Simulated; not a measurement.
This script makes vertical energies of changing the electron count of CH₅BCl₂Si, SMILES BC([SiH3])(Cl)Cl with the program through its Python package.

`ip_ch5bcl2si.py`
```python
# -*- coding: utf-8 -*-
"""Removing and adding an electron on CH5BCl2Si at fixed geometry."""

import logging
import sys

import dft as az

logging.basicConfig(stream=sys.stdout, format="%(name)s: %(message)s")
log = logging.getLogger("ch5bcl2si")
log.setLevel(logging.INFO)


def energy(molecule, charge=0, unpaired=0):
    calc = molecule.calculation().basis(gaussian="def2-SVPD").correlation("mp2")
    if charge:
        calc = calc.charge(charge)
    if unpaired:
        calc = calc.spin("collinear", total=unpaired)
    report = calc.run(threads=1, backend="cpu").report
    if report["published_state_doubts"]:
        print("  doubts:", report["published_state_doubts"])
    return report["free_energy_ev"]

molecule = (
    az.Crystal.molecule()
    .atom("B", [-1.2522, 0.7544, 0.3553])
    .atom("C", [-0.1776, 0.2072, -0.61])
    .atom("Si", [0.9459, -0.8856, 0.3575])
    .atom("Cl", [-0.8534, -0.7353, -1.9099])
    .atom("Cl", [0.7554, 1.5402, -1.3439])
    .atom("H", [-2.283, 1.2488, -0.1515])
    .atom("H", [-0.946, 1.3126, 1.3617])
    .atom("H", [2.0548, -1.4101, -0.5264])
    .atom("H", [1.6189, -0.0868, 1.4833])
    .atom("H", [0.2203, -1.9967, 0.9868])
)

# delta-SCF style differences, no relaxation
parent = energy(molecule, 0, 0)
cation = energy(molecule, 1, 1)
log.info(f"E(N)   = {parent:.5f} eV")
log.info(f"E(N-1) = {cation:.5f} eV  (1 unpaired)")
log.info(f"vertical ionisation energy {cation - parent:.3f} eV")
anion = energy(molecule, -1, 1)
log.info(f"E(N+1) = {anion:.5f} eV  (1 unpaired)")
log.info(f"vertical electron affinity {parent - anion:.3f} eV" + ("" if anion < parent else " (unbound in this basis)"))
log.info(f"fundamental gap IP - EA = {cation + anion - 2 * parent:.3f} eV")
```

What does it cost to change the electron count at this fixed geometry?

At this unrelaxed geometry removing an electron costs 10.27 eV and adding one releases 1.01 eV.

The output:

```console
$ python ip_ch5bcl2si.py
ch5bcl2si: E(N)   = -34655.08058 eV
ch5bcl2si: E(N-1) = -34644.80950 eV  (1 unpaired)
ch5bcl2si: vertical ionisation energy 10.271 eV
ch5bcl2si: E(N+1) = -34656.09539 eV  (1 unpaired)
ch5bcl2si: vertical electron affinity 1.015 eV
ch5bcl2si: fundamental gap IP - EA = 9.256 eV
```

Total energies depend on the basis set; only differences at equal settings carry meaning. The geometry is a force-field or estimated start, not a minimum of this method, and the basis set is short of its limit. All parts are taken at fixed geometry, without zero-point energy. At an unrelaxed start these energies can be a whole eV from those at the minimum, and a small affinity can change sign. Hardware and time: 35 s on 1 thread of Arm Neoverse V2 (shared host), peak memory 0.57 GiB.

(A comment or docstring line of the script was reworded after the run, the code is as it ran; lines on the test bed's own set-up are left out of the output.)
